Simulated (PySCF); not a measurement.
# C₂H₉AlS: electronic excitations at several levels of theory

How much do the electronic excitations of C₂H₉AlS (`C[S+](C)[AlH3-]`) depend on the level of theory, and what does each level cost?

The runs use PySCF 2.14.0, with density-fitted response routines of our own; the level of theory stands in each step. All values are computed, except where a source is named. Atoms count from 0, in the outputs and in this text.

## (1) The molecule as given

13 atoms, charge 0, multiplicity 1; geometry from: GFN2-xTB. The atoms were then displaced at random by about 0.01 Å, so the start is not that level's minimum.

Bonds of the start (Å): C0–S1 1.79, S1–C2 1.82, S1–Al3 2.49, C0–H4 1.09, C0–H5 1.12, C0–H6 1.10, C2–H7 1.08, C2–H8 1.07, C2–H9 1.08, Al3–H10 1.54, Al3–H11 1.58, Al3–H12 1.55.

## (2) Optimising the geometry at PBE0-D3(BJ)/def2-SVP

Job settings and geometry (Å):

```
{"job": {"xc": "PBE0", "basis": "def2-SVP", "d3": "d3bj", "grid": 1, "shake": 0.01, "kind": "geom"}, "charge": 0, "multiplicity": 1}
C     -0.317000     1.526700    -0.370300
S     -0.245340     0.379800     1.004520
C     -1.328660    -0.950070     0.390530
Al     1.818170    -0.632110     0.048170
H      0.234330     1.170190    -1.234210
H     -1.382690     1.703310    -0.646760
H      0.098700     2.485380    -0.024310
H     -1.345250    -1.684630     1.184400
H     -2.299380    -0.540670     0.221560
H     -0.881710    -1.393380    -0.488730
H      2.645860     0.656810     0.211760
H      1.195940    -0.932800    -1.375380
H      1.812870    -1.805420     1.068430
```

Run with:

```
OMP_NUM_THREADS=1 python probes_run.py task.json out
```

This one command runs all jobs of the session in turn.

Log:

```text
step   0  E = -721.61505204  max force = 0.022172
step   1  E = -721.62258875  max force = 0.007655
step   2  E = -721.62363113  max force = 0.004464
step   3  E = -721.62420120  max force = 0.000754
step   4  E = -721.62445961  max force = 0.001456
step   5  E = -721.62467417  max force = 0.002499
step   6  E = -721.62479505  max force = 0.001810
step   7  E = -721.62483716  max force = 0.000701
step   8  E = -721.62484831  max force = 0.000384
optimisation converged
```

It took 35 s on 1 thread of Arm Neoverse V2, shared host; peak memory 0.45 GiB.

Relaxation path:

```csv
step,energy from step 0 (eV),largest force component (eV/Å)
0,0.0000,1.1401
1,-0.2051,0.3936
2,-0.2334,0.2295
3,-0.2490,0.0388
4,-0.2560,0.0749
5,-0.2618,0.1285
6,-0.2651,0.0931
7,-0.2663,0.0360
8,-0.2666,0.0197
```

Close pairs (by a distance rule), those that changed most:

```csv
bond,before (Å),after (Å),change (Å)
Al3–H10,1.541,1.603,+0.062
Al3–H12,1.555,1.602,+0.047
C2–H8,1.067,1.099,+0.032
Al3–H11,1.582,1.610,+0.028
S1–Al3,2.489,2.467,-0.022
C2–H9,1.081,1.099,+0.018
S1–C2,1.822,1.805,-0.017
C2–H7,1.082,1.098,+0.017
```

The end geometry stands in the next job.

```csv
at the end point,value
"rotational constants (GHz, main isotopes)","5.549, 2.806, 2.231"
dipole moment (D),4.90
```

## (3) Excited states and response: LDA/def2-SVPD

Job settings and geometry (Å):

```
{"job": {"kind": "uv", "xc": "LDA", "basis": "def2-SVPD", "ip": true}, "charge": 0, "multiplicity": 1}
C     -0.433675     1.575861    -0.431436
S     -0.224488     0.343993     0.870695
C     -1.381860    -0.931710     0.332283
Al     1.923697    -0.660927     0.191964
H     -0.222532     1.131445    -1.414613
H     -1.451791     1.987335    -0.395378
H      0.292142     2.374657    -0.228500
H     -1.259820    -1.777685     1.022016
H     -2.410824    -0.552009     0.394349
H     -1.140181    -1.257544    -0.689444
H      2.857180     0.622000     0.417758
H      1.488975    -1.001137    -1.320890
H      1.969023    -1.871077     1.240698
```

Level: TDDFT LDA/def2-SVPD, vertical, gas phase, core orbitals frozen in the response.

Log:

```text
coarse grid: 11000 points
cycle   1  E = -718.6188814434  dE = -1.216e-01  |g| = 3.839e-01  |ddm| = 3.840e+00
cycle   2  E = -718.5850127184  dE =  3.387e-02  |g| = 5.380e-01  |ddm| = 9.489e-01
cycle   3  E = -718.6618192912  dE = -7.681e-02  |g| = 8.464e-02  |ddm| = 5.766e-01
cycle   4  E = -718.6641784508  dE = -2.359e-03  |g| = 1.906e-02  |ddm| = 1.679e-01
cycle   5  E = -718.6643007962  dE = -1.223e-04  |g| = 4.571e-03  |ddm| = 4.341e-02
cycle   6  E = -718.6643084468  dE = -7.651e-06  |g| = 1.311e-03  |ddm| = 1.172e-02
final grid: 94400 points
cycle   7  E = -718.7595170349  dE = -2.675e-05  |g| = 4.002e-03  |ddm| = 6.011e-02
cycle   8  E = -718.7595106346  dE =  6.400e-06  |g| = 6.144e-03  |ddm| = 1.369e-02
cycle   9  E = -718.7595219116  dE = -1.128e-05  |g| = 3.924e-04  |ddm| = 8.273e-03
cycle  10  E = -718.7595219521  dE = -4.050e-08  |g| = 1.744e-04  |ddm| = 8.562e-04
cycle  11  E = -718.7595219606  dE = -8.513e-09  |g| = 3.739e-05  |ddm| = 2.885e-04
cycle  12  E = -718.7595219611  dE = -4.109e-10  |g| = 7.470e-06  |ddm| = 6.774e-05
converged SCF energy = -718.7595219611

Static polarisability (au): isotropic 87.515, principal 76.451 89.056 97.038

Singlet excitations
state   eV       nm        f      main configurations
  1   5.3710    230.8   0.00407   H->L 0.99
  2   5.5227    224.5   0.02779   H-1->L 0.95
  3   5.6057    221.2   0.00978   H->L+1 0.98
  4   5.6574    219.2   0.00916   H-1->L+1 0.98
  5   5.9914    206.9   0.00128   H-2->L 0.71, H-1->L+2 0.28
  6   6.0241    205.8   0.00188   H-1->L+2 0.71, H-2->L 0.26
  7   6.0311    205.6   0.00142   H->L+2 0.74, H-2->L+1 0.21
  8   6.1713    200.9   0.09912   H-2->L+1 0.72, H->L+2 0.20
  9   6.4141    193.3   0.03382   H->L+3 0.99
 10   6.4575    192.0   0.03116   H-1->L+3 0.98

Triplet excitations (Tamm-Dancoff, eV): 5.2958 5.3062 5.3677 5.4203
Vertical ionisation energy (delta-SCF) = 9.4996 eV
```

Run time: 46 s. Hardware: 1 thread of Arm Neoverse V2, shared host; peak memory 0.46 GiB.

Frontier orbitals and where they lie:

```csv
orbital,eV,atoms
HOMO−3,-8.59,"S1 39 %, Al3 14 %, C2 10 %"
HOMO−2,-6.87,"S1 53 %, Al3 13 %, C0 8 %"
HOMO−1,-6.44,"Al3 38 %, H10 27 %, H12 27 %"
HOMO,-6.38,"Al3 37 %, H11 35 %, H12 10 %"
LUMO,-1.05,"S1 48 %, C2 14 %, C0 14 %"
LUMO+1,-0.88,"Al3 29 %, S1 18 %, C2 9 %"
LUMO+2,-0.45,"S1 38 %, C0 14 %, C2 13 %"
```

With each of the 10 states as a Gaussian band of 0.4 eV half-width at 1/e, the curve within the window shown has maxima at 198 nm (ε 6,200) L/(mol cm). Beyond the last state computed it falls off for lack of states. The curve at chosen wavelengths:

(nm, ε (L/mol/cm)): (183, 1849), (186, 2957), (189, 4165), (192, 5244), (195, 5975), (198, 6228), (201, 6013), (204, 5456), (207, 4746), (210, 4053), (213, 3482), (216, 3059), (219, 2748), (223, 2409), (226, 2151), (229, 1868), (232, 1565), (235, 1261), (238, 976), (241, 727), (244, 522), (247, 362), (250, 243), (253, 158), (256, 100), (259, 62)

Ground-state properties from the same run:

```csv
property,computed
dipole moment (D),4.60
polarisability (Å³),12.97
HOMO–LUMO gap (eV),5.33
−ε(HOMO) (eV),6.38
```

## (4) TDDFT and polarisability: PBE/def2-SVPD

Same as in step 3 but for these lines:

```diff
@@ -1,2 +1,2 @@
-{"job": {"kind": "uv", "xc": "LDA", "basis": "def2-SVPD", "ip": true}, "charge": 0, "multiplicity": 1}
+{"job": {"kind": "uv", "xc": "PBE", "basis": "def2-SVPD", "ip": true}, "charge": 0, "multiplicity": 1}
 C     -0.433675     1.575861    -0.431436
```

With the program's defaults for keys left out, this is: TDDFT PBE/def2-SVPD, vertical, gas phase, core orbitals frozen in the response.

Log:

```text
coarse grid: 11000 points
cycle   1  E = -721.3936655114  dE = -1.273e-01  |g| = 3.674e-01  |ddm| = 3.840e+00
cycle   2  E = -721.3692681244  dE =  2.440e-02  |g| = 4.939e-01  |ddm| = 9.483e-01
cycle   3  E = -721.4346489235  dE = -6.538e-02  |g| = 8.391e-02  |ddm| = 5.756e-01
cycle   4  E = -721.4369888236  dE = -2.340e-03  |g| = 1.622e-02  |ddm| = 1.696e-01
cycle   5  E = -721.4370787065  dE = -8.988e-05  |g| = 3.890e-03  |ddm| = 3.811e-02
cycle   6  E = -721.4370843068  dE = -5.600e-06  |g| = 9.810e-04  |ddm| = 1.013e-02
final grid: 94400 points
cycle   7  E = -721.5447328534  dE = -1.441e-05  |g| = 1.194e-02  |ddm| = 7.690e-02
cycle   8  E = -721.5446624535  dE =  7.040e-05  |g| = 2.016e-02  |ddm| = 3.285e-02
cycle   9  E = -721.5447689579  dE = -1.065e-04  |g| = 1.129e-03  |ddm| = 2.180e-02
cycle  10  E = -721.5447694368  dE = -4.789e-07  |g| = 1.390e-04  |ddm| = 2.403e-03
cycle  11  E = -721.5447694418  dE = -5.029e-09  |g| = 5.317e-05  |ddm| = 3.337e-04
cycle  12  E = -721.5447694427  dE = -8.353e-10  |g| = 9.535e-06  |ddm| = 9.826e-05
converged SCF energy = -721.5447694427

Static polarisability (au): isotropic 85.259, principal 74.506 86.853 94.418

Singlet excitations
state   eV       nm        f      main configurations
  1   5.4386    228.0   0.00440   H->L 0.99
  2   5.5843    222.0   0.02765   H-1->L 0.96
  3   5.7324    216.3   0.01391   H->L+1 0.97
  4   5.7774    214.6   0.01089   H-1->L+1 0.97
  5   6.0460    205.1   0.00006   H-2->L 0.97
  6   6.0916    203.5   0.00183   H-1->L+2 0.98
  7   6.1033    203.1   0.00312   H->L+2 0.87, H-2->L+1 0.11
  8   6.2669    197.8   0.07006   H-2->L+1 0.83, H->L+2 0.10
  9   6.4718    191.6   0.03451   H->L+3 0.98
 10   6.5163    190.3   0.02572   H-1->L+3 0.98

Triplet excitations (Tamm-Dancoff, eV): 5.3530 5.3648 5.4686 5.5285
Vertical ionisation energy (delta-SCF) = 9.6066 eV
```

Run time: 69 s. Hardware: 1 thread of Arm Neoverse V2, shared host; peak memory 0.64 GiB.

In short: HOMO -6.33 eV, LUMO -0.93 eV; lowest singlet 5.44 eV.

## (5) TDDFT and polarisability: B3LYP/def2-SVPD

Same as in step 4 but for these lines:

```diff
@@ -1,2 +1,2 @@
-{"job": {"kind": "uv", "xc": "PBE", "basis": "def2-SVPD", "ip": true}, "charge": 0, "multiplicity": 1}
+{"job": {"kind": "uv", "xc": "B3LYP", "basis": "def2-SVPD", "ip": true}, "charge": 0, "multiplicity": 1}
 C     -0.433675     1.575861    -0.431436
```

With the program's defaults for keys left out, this is: TDDFT B3LYP/def2-SVPD, vertical, gas phase, core orbitals frozen in the response.

Log:

```text
coarse grid: 11000 points
cycle   1  E = -721.9234601238  dE = -1.180e-01  |g| = 2.566e-01  |ddm| = 3.817e+00
cycle   2  E = -721.9325601805  dE = -9.100e-03  |g| = 2.201e-01  |ddm| = 6.538e-01
cycle   3  E = -721.9447595311  dE = -1.220e-02  |g| = 5.543e-02  |ddm| = 3.005e-01
cycle   4  E = -721.9456275924  dE = -8.681e-04  |g| = 9.869e-03  |ddm| = 9.100e-02
cycle   5  E = -721.9456592695  dE = -3.168e-05  |g| = 2.327e-03  |ddm| = 2.317e-02
cycle   6  E = -721.9456610777  dE = -1.808e-06  |g| = 3.672e-04  |ddm| = 5.515e-03
final grid: 94400 points
cycle   7  E = -722.0311201224  dE = -2.248e-05  |g| = 3.951e-03  |ddm| = 5.150e-02
cycle   8  E = -722.0311179964  dE =  2.126e-06  |g| = 4.898e-03  |ddm| = 1.053e-02
cycle   9  E = -722.0311242857  dE = -6.289e-06  |g| = 3.615e-04  |ddm| = 5.392e-03
cycle  10  E = -722.0311243265  dE = -4.084e-08  |g| = 8.746e-05  |ddm| = 8.467e-04
cycle  11  E = -722.0311243287  dE = -2.220e-09  |g| = 2.878e-05  |ddm| = 1.999e-04
cycle  12  E = -722.0311243290  dE = -2.408e-10  |g| = 4.384e-06  |ddm| = 5.332e-05
converged SCF energy = -722.0311243290

Static polarisability (au): isotropic 82.130, principal 72.256 84.363 89.772

Singlet excitations
state   eV       nm        f      main configurations
  1   6.2755    197.6   0.00561   H->L 0.72, H-2->L 0.26
  2   6.3094    196.5   0.00194   H->L+1 0.81
  3   6.3408    195.5   0.00187   H-2->L 0.41, H-1->L+1 0.38, H->L 0.13
  4   6.4605    191.9   0.00715   H-1->L+1 0.44, H-2->L 0.30, H->L 0.13
  5   6.4688    191.7   0.03484   H-1->L 0.84
  6   6.7476    183.7   0.05743   H-2->L+1 0.93
  7   6.8649    180.6   0.01323   H-1->L+2 0.85, H-1->L+1 0.13
  8   6.8860    180.1   0.02577   H->L+2 0.81, H->L+1 0.10
  9   7.0817    175.1   0.05714   H->L+3 0.84, H-2->L+2 0.09
 10   7.1156    174.2   0.04912   H-1->L+3 0.97

Triplet excitations (Tamm-Dancoff, eV): 5.8859 5.9718 6.0353 6.2056
Vertical ionisation energy (delta-SCF) = 9.7765 eV
```

It took 1.8 min on 1 thread of Arm Neoverse V2, shared host; peak memory 0.75 GiB.

This run: HOMO -7.39 eV, LUMO -0.27 eV; lowest singlet 6.28 eV.

## (6) Excited states and response: PBE0/def2-SVPD

Same as in step 5 but for these lines:

```diff
@@ -1,2 +1,2 @@
-{"job": {"kind": "uv", "xc": "B3LYP", "basis": "def2-SVPD", "ip": true}, "charge": 0, "multiplicity": 1}
+{"job": {"kind": "uv", "xc": "PBE0", "basis": "def2-SVPD", "ip": true}, "charge": 0, "multiplicity": 1}
 C     -0.433675     1.575861    -0.431436
```

Level: TDDFT PBE0/def2-SVPD, vertical, gas phase, core orbitals frozen in the response.

Log:

```text
coarse grid: 11000 points
cycle   1  E = -721.5287939235  dE = -1.128e-01  |g| = 2.153e-01  |ddm| = 3.687e+00
cycle   2  E = -721.5391239626  dE = -1.033e-02  |g| = 1.518e-01  |ddm| = 5.842e-01
cycle   3  E = -721.5448639696  dE = -5.740e-03  |g| = 4.434e-02  |ddm| = 2.420e-01
cycle   4  E = -721.5453947330  dE = -5.308e-04  |g| = 9.094e-03  |ddm| = 7.477e-02
cycle   5  E = -721.5454216796  dE = -2.695e-05  |g| = 2.066e-03  |ddm| = 2.013e-02
cycle   6  E = -721.5454229839  dE = -1.304e-06  |g| = 4.015e-04  |ddm| = 4.980e-03
final grid: 94400 points
cycle   7  E = -721.6267299564  dE = -1.715e-05  |g| = 7.006e-03  |ddm| = 5.458e-02
cycle   8  E = -721.6267235235  dE =  6.433e-06  |g| = 8.551e-03  |ddm| = 1.843e-02
cycle   9  E = -721.6267425046  dE = -1.898e-05  |g| = 4.094e-04  |ddm| = 1.026e-02
cycle  10  E = -721.6267425628  dE = -5.817e-08  |g| = 4.976e-05  |ddm| = 9.120e-04
cycle  11  E = -721.6267425636  dE = -8.320e-10  |g| = 1.326e-05  |ddm| = 1.372e-04
converged SCF energy = -721.6267425636

Static polarisability (au): isotropic 81.768, principal 71.797 83.796 89.710

Singlet excitations
state   eV       nm        f      main configurations
  1   6.4103    193.4   0.00479   H-2->L 0.50, H->L 0.19, H->L+1 0.19
  2   6.4163    193.2   0.00333   H->L+1 0.62, H-2->L 0.18
  3   6.4692    191.7   0.00011   H-1->L+1 0.47, H->L 0.40
  4   6.6106    187.6   0.00666   H->L 0.35, H-1->L+1 0.28, H-2->L 0.27
  5   6.6648    186.0   0.03153   H-1->L 0.89
  6   6.9419    178.6   0.08697   H-2->L+1 0.90
  7   7.1102    174.4   0.01385   H-1->L+2 0.78, H-1->L+1 0.13
  8   7.1278    173.9   0.03320   H->L+2 0.74, H->L+1 0.11, H->L+3 0.10
  9   7.2603    170.8   0.07578   H->L+3 0.79, H->L+2 0.09
 10   7.2832    170.2   0.06343   H-1->L+3 0.93

Triplet excitations (Tamm-Dancoff, eV): 5.9230 5.9669 6.0361 6.3508
Vertical ionisation energy (delta-SCF) = 9.7425 eV
```

Run time: 84 s. Hardware: 1 thread of Arm Neoverse V2, shared host; peak memory 0.74 GiB.

Key values: HOMO -7.57 eV, LUMO -0.02 eV; lowest singlet 6.41 eV.

## (7) TDDFT and polarisability: BHandHLYP/def2-SVPD

Same as in step 6 but for these lines:

```diff
@@ -1,2 +1,2 @@
-{"job": {"kind": "uv", "xc": "PBE0", "basis": "def2-SVPD", "ip": true}, "charge": 0, "multiplicity": 1}
+{"job": {"kind": "uv", "xc": "BHandHLYP", "basis": "def2-SVPD", "ip": true}, "charge": 0, "multiplicity": 1}
 C     -0.433675     1.575861    -0.431436
```

With the program's defaults for keys left out, this is: TDDFT BHandHLYP/def2-SVPD, vertical, gas phase, core orbitals frozen in the response.

Log:

```text
coarse grid: 11000 points
cycle   1  E = -721.8518627645  dE = -7.444e-02  |g| = 2.064e-01  |ddm| = 3.644e+00
cycle   2  E = -721.8689765469  dE = -1.711e-02  |g| = 6.380e-02  |ddm| = 5.270e-01
cycle   3  E = -721.8700876485  dE = -1.111e-03  |g| = 3.283e-02  |ddm| = 1.831e-01
cycle   4  E = -721.8704089409  dE = -3.213e-04  |g| = 5.527e-03  |ddm| = 5.455e-02
cycle   5  E = -721.8704169313  dE = -7.990e-06  |g| = 1.722e-03  |ddm| = 1.066e-02
final grid: 94400 points
cycle   6  E = -721.9252670075  dE = -1.066e-05  |g| = 1.356e-03  |ddm| = 3.309e-02
cycle   7  E = -721.9252673710  dE = -3.635e-07  |g| = 8.988e-04  |ddm| = 5.442e-03
cycle   8  E = -721.9252676116  dE = -2.406e-07  |g| = 8.792e-05  |ddm| = 1.787e-03
cycle   9  E = -721.9252676151  dE = -3.530e-09  |g| = 2.502e-05  |ddm| = 2.591e-04
cycle  10  E = -721.9252676154  dE = -2.483e-10  |g| = 6.980e-06  |ddm| = 7.381e-05
converged SCF energy = -721.9252676154

Static polarisability (au): isotropic 78.889, principal 69.667 81.515 85.485

Singlet excitations
state   eV       nm        f      main configurations
  1   6.7162    184.6   0.00312   H-2->L+1 0.75, H-2->L+7 0.12
  2   6.9485    178.4   0.00312   H->L 0.48, H->L+2 0.31, H->L+4 0.13
  3   7.0444    176.0   0.00137   H-1->L 0.38, H-1->L+2 0.37, H-1->L+4 0.12
  4   7.4091    167.3   0.07595   H-2->L 0.88
  5   7.5563    164.1   0.00314   H->L+1 0.80
  6   7.6699    161.7   0.05718   H-1->L+1 0.65, H->L+2 0.17
  7   7.7577    159.8   0.10252   H->L+2 0.35, H->L 0.20, H-1->L+1 0.18
  8   7.7974    159.0   0.02037   H-2->L+3 0.35, H-2->L+2 0.27, H->L+3 0.10
  9   7.8405    158.1   0.11774   H-1->L+3 0.56, H-1->L+2 0.23, H-1->L 0.14
 10   7.8942    157.1   0.01945   H-1->L 0.23, H-1->L+3 0.23, H-1->L+2 0.17

Triplet excitations (Tamm-Dancoff, eV): 6.1853 6.4463 6.5097 6.8427
Vertical ionisation energy (delta-SCF) = 9.9149 eV
```

It took 81 s on 1 thread of Arm Neoverse V2, shared host; peak memory 0.75 GiB.

Key values: HOMO -8.77 eV, LUMO 0.59 eV; lowest singlet 6.72 eV.

## (8) TDDFT and polarisability: CAM-B3LYP/def2-SVPD

Same as in step 7 but for these lines:

```diff
@@ -1,2 +1,2 @@
-{"job": {"kind": "uv", "xc": "BHandHLYP", "basis": "def2-SVPD", "ip": true}, "charge": 0, "multiplicity": 1}
+{"job": {"kind": "uv", "xc": "CAM-B3LYP", "basis": "def2-SVPD", "ip": true}, "charge": 0, "multiplicity": 1}
 C     -0.433675     1.575861    -0.431436
```

Method: TDDFT CAM-B3LYP/def2-SVPD, vertical, gas phase, core orbitals frozen in the response.

Log:

```text
coarse grid: 11000 points
cycle   1  E = -721.8377198724  dE = -7.204e-02  |g| = 2.008e-01  |ddm| = 3.723e+00
cycle   2  E = -721.8537891834  dE = -1.607e-02  |g| = 6.319e-02  |ddm| = 5.035e-01
cycle   3  E = -721.8549487301  dE = -1.160e-03  |g| = 2.654e-02  |ddm| = 1.710e-01
cycle   4  E = -721.8551598540  dE = -2.111e-04  |g| = 5.977e-03  |ddm| = 4.913e-02
cycle   5  E = -721.8551701534  dE = -1.030e-05  |g| = 1.781e-03  |ddm| = 1.315e-02
cycle   6  E = -721.8551710774  dE = -9.239e-07  |g| = 4.680e-04  |ddm| = 3.226e-03
final grid: 94400 points
cycle   7  E = -721.9416577112  dE = -1.631e-05  |g| = 2.633e-03  |ddm| = 3.230e-02
cycle   8  E = -721.9416581012  dE = -3.900e-07  |g| = 2.439e-03  |ddm| = 7.427e-03
cycle   9  E = -721.9416595956  dE = -1.494e-06  |g| = 1.466e-04  |ddm| = 2.939e-03
cycle  10  E = -721.9416596031  dE = -7.448e-09  |g| = 6.566e-05  |ddm| = 4.229e-04
cycle  11  E = -721.9416596046  dE = -1.520e-09  |g| = 1.270e-05  |ddm| = 1.760e-04
cycle  12  E = -721.9416596047  dE = -6.958e-11  |g| = 3.660e-06  |ddm| = 3.366e-05
converged SCF energy = -721.9416596047

Static polarisability (au): isotropic 80.731, principal 71.319 83.167 87.707

Singlet excitations
state   eV       nm        f      main configurations
  1   6.5343    189.7   0.00312   H-2->L+1 0.76, H-2->L+7 0.11
  2   6.6957    185.2   0.00239   H->L 0.46, H->L+2 0.31, H->L+4 0.15
  3   6.7895    182.6   0.00104   H-1->L 0.37, H-1->L+2 0.36, H-1->L+4 0.12
  4   7.1824    172.6   0.06581   H-2->L 0.86
  5   7.2849    170.2   0.00307   H->L+1 0.80
  6   7.4192    167.1   0.06577   H-1->L+1 0.76, H->L+2 0.10
  7   7.5515    164.2   0.11894   H->L+2 0.39, H->L 0.19, H->L+3 0.18
  8   7.5819    163.5   0.00652   H-2->L+3 0.41, H-2->L+2 0.26, H->L+3 0.09
  9   7.6112    162.9   0.07713   H-1->L+3 0.74, H-1->L+2 0.11
 10   7.7085    160.8   0.06125   H-1->L+2 0.30, H-1->L 0.27, H->L+6 0.09

Triplet excitations (Tamm-Dancoff, eV): 6.0381 6.2270 6.2920 6.6949
Vertical ionisation energy (delta-SCF) = 10.0507 eV
```

It took 1.8 min on 1 thread of Arm Neoverse V2, shared host; peak memory 0.84 GiB.

In short: HOMO -8.99 eV, LUMO 0.74 eV; lowest singlet 6.53 eV.

## (9) Excited states and response: wB97X-D/def2-SVPD

Same as in step 8 but for these lines:

```diff
@@ -1,2 +1,2 @@
-{"job": {"kind": "uv", "xc": "CAM-B3LYP", "basis": "def2-SVPD", "ip": true}, "charge": 0, "multiplicity": 1}
+{"job": {"kind": "uv", "xc": "wB97X-D", "basis": "def2-SVPD", "ip": true}, "charge": 0, "multiplicity": 1}
 C     -0.433675     1.575861    -0.431436
```

With the program's defaults for keys left out, this is: TDDFT wB97X-D/def2-SVPD, vertical, gas phase, core orbitals frozen in the response.

Log:

```text
coarse grid: 11000 points
cycle   1  E = -721.8506632554  dE = -6.649e-02  |g| = 2.123e-01  |ddm| = 3.639e+00
cycle   2  E = -721.8685355534  dE = -1.787e-02  |g| = 8.217e-02  |ddm| = 5.502e-01
cycle   3  E = -721.8703118441  dE = -1.776e-03  |g| = 3.548e-02  |ddm| = 1.933e-01
cycle   4  E = -721.8706972225  dE = -3.854e-04  |g| = 6.940e-03  |ddm| = 6.141e-02
cycle   5  E = -721.8707126648  dE = -1.544e-05  |g| = 2.041e-03  |ddm| = 1.801e-02
cycle   6  E = -721.8707141574  dE = -1.493e-06  |g| = 4.747e-04  |ddm| = 5.520e-03
final grid: 94400 points
cycle   7  E = -721.9546693333  dE = -5.741e-05  |g| = 3.976e-03  |ddm| = 8.573e-02
cycle   8  E = -721.9546716231  dE = -2.290e-06  |g| = 2.870e-03  |ddm| = 1.322e-02
cycle   9  E = -721.9546736899  dE = -2.067e-06  |g| = 3.184e-04  |ddm| = 4.582e-03
cycle  10  E = -721.9546737328  dE = -4.287e-08  |g| = 1.289e-04  |ddm| = 9.718e-04
cycle  11  E = -721.9546737384  dE = -5.674e-09  |g| = 2.844e-05  |ddm| = 3.216e-04
cycle  12  E = -721.9546737389  dE = -4.455e-10  |g| = 5.716e-06  |ddm| = 9.707e-05
converged SCF energy = -721.9546737389

Static polarisability (au): isotropic 81.080, principal 71.695 83.333 88.210

Singlet excitations
state   eV       nm        f      main configurations
  1   6.5785    188.5   0.00311   H-2->L+1 0.76
  2   6.7022    185.0   0.00158   H->L 0.57, H->L+2 0.21, H->L+4 0.13
  3   6.7984    182.4   0.00050   H-1->L 0.48, H-1->L+2 0.22, H-1->L+4 0.10
  4   7.3258    169.2   0.00289   H->L+1 0.79
  5   7.3281    169.2   0.06231   H-2->L 0.78, H-1->L+1 0.08
  6   7.4791    165.8   0.12052   H-1->L+1 0.74, H-2->L 0.10
  7   7.6344    162.4   0.15666   H->L+2 0.46, H->L+3 0.19, H->L+4 0.10
  8   7.6423    162.2   0.06898   H-1->L+3 0.59, H-1->L+2 0.20
  9   7.7378    160.2   0.00916   H-2->L+3 0.66, H-2->L+2 0.08, H-2->L+5 0.08
 10   7.8038    158.9   0.09123   H-1->L+2 0.32, H->L+6 0.22, H-1->L+8 0.12

Triplet excitations (Tamm-Dancoff, eV): 6.1358 6.3488 6.4177 6.8519
Vertical ionisation energy (delta-SCF) = 9.9400 eV
```

Run time: 98 s. Hardware: 1 thread of Arm Neoverse V2, shared host; peak memory 0.79 GiB.

Key values: HOMO -9.49 eV, LUMO 1.63 eV; lowest singlet 6.58 eV.

(Part 1 of 2 ends here.)
